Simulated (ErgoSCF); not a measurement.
# One shape, several levels: MoH4 (SMILES [H][Mo]([H])([H])[H])

Aim: a comparison of 4 runs (UHF/STO-3G, UHF/3-21G, UKT1/STO-3G, UPBE/STO-3G) of MoH4. 

The calculation is run with ErgoSCF 3.8.

2 further runs of the same task are left out: 2 that didn't finish.

## (1) The system as given

The species is MoH4 (5 atoms), meant as a triplet with charge 0. SMILES: `[H][Mo]([H])([H])[H]`. Geometry: a GFN2-xTB relaxation, a rough one for these elements and not checked as a minimum.

Bond lengths: Mo1–H2 1.673 Å, Mo1–H3 1.673 Å, Mo1–H4 1.673 Å, Mo1–H5 1.673 Å. Angles: H2–Mo1–H3 109.6°, H2–Mo1–H4 109.4°, H2–Mo1–H5 109.4°, H3–Mo1–H4 109.5°, H3–Mo1–H5 109.6°, H4–Mo1–H5 109.4°.

## (2) A single-point energy at UHF/STO-3G (run 1)

The input, job.ego:

```
# HF on H4Mo
set_nthreads(1)
basis = "STO-3G"
scf.max_number_of_iterations = 120
spin_polarization = 2
scf.output_mulliken_pop = 1
charge = 0
scf.use_diagonalization = 1
tmpdir = "."
molecule_inline
Mo   0.00181414  -0.00066140  -0.00017008
H    0.01746107  -0.03176630   3.16051025
H    2.97556276   0.02086258  -1.07300539
H   -1.50382515   2.58627917  -1.01667266
H   -1.49101281  -2.57471405  -1.07068103
EOF
run "HF"
```

The basis set STO-3G is read from a file made from the Basis Set Exchange's data (not shown).

Command:

```console
ergo < job.ego
```

The program printed:

```text
[...]
INSC SCF_general constructor, number of basis functions: 31
[...]
INSC Energy   1 =      -3541.27718893922
[...]
INDE E_LUMO =          0.25455729688
[...]
INSC Energy  67 =      -3938.16739697514  ( diff     -0.000000000033651 )
[...]
RESC CONVERGED after  67 iterations.
RESC FINAL ENERGY:      -3938.16739697514
RESC FINAL <S2> =          2.08053266725
[...]
INSC SCF: dipole_moment_x [atomic units] =       0.00293988
INSC SCF: dipole_moment_y [atomic units] =      -0.00091179
INSC SCF: dipole_moment_z [atomic units] =      -0.00015556
[...]
```

It took 31 s on 1 thread of AMD EPYC 7R43 (Zen 3), shared host; peak memory 0.26 GiB.

## (3) A single-point energy at UHF/3-21G (run 2)

The input, run.inp:

```
# HF on H4Mo
set_nthreads(1)
scf.use_diagonalization = 1
scf.output_mulliken_pop = 1
scf.max_number_of_iterations = 120
tmpdir = "."
spin_polarization = 2
basis = "3-21G"
molecule_inline Angstrom
Mo 0.000960 -0.000350 -0.000090
H  0.009240 -0.016810 1.672470
H  1.574600 0.011040 -0.567810
H  -0.795790 1.368600 -0.538000
H  -0.789010 -1.362480 -0.566580
EOF
run "HF"
```

The basis set 3-21G is read from a file made from the Basis Set Exchange's data (not shown).

Command:

```console
ergo run.inp
```

The program printed:

```text
[...]
INSC SCF_general constructor, number of basis functions: 44
[...]
INSC Energy   1 =      -2713.08146910151
[...]
INDE E_LUMO =          0.04537135606
[...]
INSC Energy  22 =      -3958.73344420761  ( diff     -0.000000000005457 )
[...]
RESC CONVERGED after  22 iterations.
RESC FINAL ENERGY:      -3958.73344420761
RESC FINAL <S2> =          2.30684334284
[...]
INSC SCF: dipole_moment_x [atomic units] =       0.00312944
INSC SCF: dipole_moment_y [atomic units] =      -0.00103469
INSC SCF: dipole_moment_z [atomic units] =      -0.00021144
[...]
```

Run time: 14 s. Hardware: 1 thread of AMD EPYC 7R43 (Zen 3), shared host; peak memory 0.26 GiB.

Run 3 isn't shown in full; the table further down has it.

## (4) A single-point energy at UPBE/STO-3G (run 4)

The input, job.ego:

```
set_nthreads(1)
molecule_inline Angstrom
Mo       0.000960      -0.000350      -0.000090
H        0.009240      -0.016810       1.672470
H        1.574600       0.011040      -0.567810
H       -0.795790       1.368600      -0.538000
H       -0.789010      -1.362480      -0.566580
EOF
scf.use_diagonalization = 1
XC.sparse_mode = 0
spin_polarization = 2
scf.output_mulliken_pop = 1
scf.max_number_of_iterations = 120
XC.radint = 1e-11
tmpdir = "."
basis = "STO-3G"
XC.angint = 41
run "PBE"
```

The basis set STO-3G is read from a file made from the Basis Set Exchange's data (not shown).

Command:

```console
ergo job.ego
```

The program printed:

```text
[...]
INDF Weighted mixed functional:
[...]
INSC Energy   1 =      -3548.31848833830
[...]
INDE E_LUMO =          0.02588582239
[...]
INSC Energy  23 =      -3939.49072169531  ( diff     -0.000000000007276 )
[...]
RESC CONVERGED after  23 iterations.
RESC FINAL ENERGY:      -3939.49072169531
RESC FINAL <S2> =          2.02253527995
[...]
INSC SCF: dipole_moment_x [atomic units] =       0.00240972
INSC SCF: dipole_moment_y [atomic units] =      -0.00076222
INSC SCF: dipole_moment_z [atomic units] =      -0.00013874
[...]
```

It took 11 s on 1 thread of AMD EPYC 7R43 (Zen 3), shared host; peak memory 0.26 GiB.

## (5) Overview of the runs

```tsv
run	level	iteration cap	integration grid	energy (Eh)	dipole moment (D)	⟨S²⟩	wall time
1	UHF/STO-3G	120	–	-3938.167397	0.01	2.081	31 s
2	UHF/3-21G	120	–	-3958.733444	0.01	2.307	14 s
3	UKT1/STO-3G	100	Turbo	-3946.292066	0.01	2.019	7.2 s
4	UPBE/STO-3G	120	Turbo	-3939.490722	0.01	2.023	11 s
```

## (6) Outcome

| quantity | value |
| --- | --- |
| run 4: total energy | -3939.49072 Eh |
| run 4: dipole moment | 0.01 D |
| run 4: ⟨S²⟩ | 2.023 |

Totals of different functionals can't be ranked against each other. In runs 1, 3, 4 the basis is minimal, so the values are rough. In runs 1, 2, 3, 4 relativity is left out where basis or elements ask for it. Spin contamination of the reference: run 2 ⟨S²⟩ = 2.31. All runs together took 64 s, the longest 31 s.
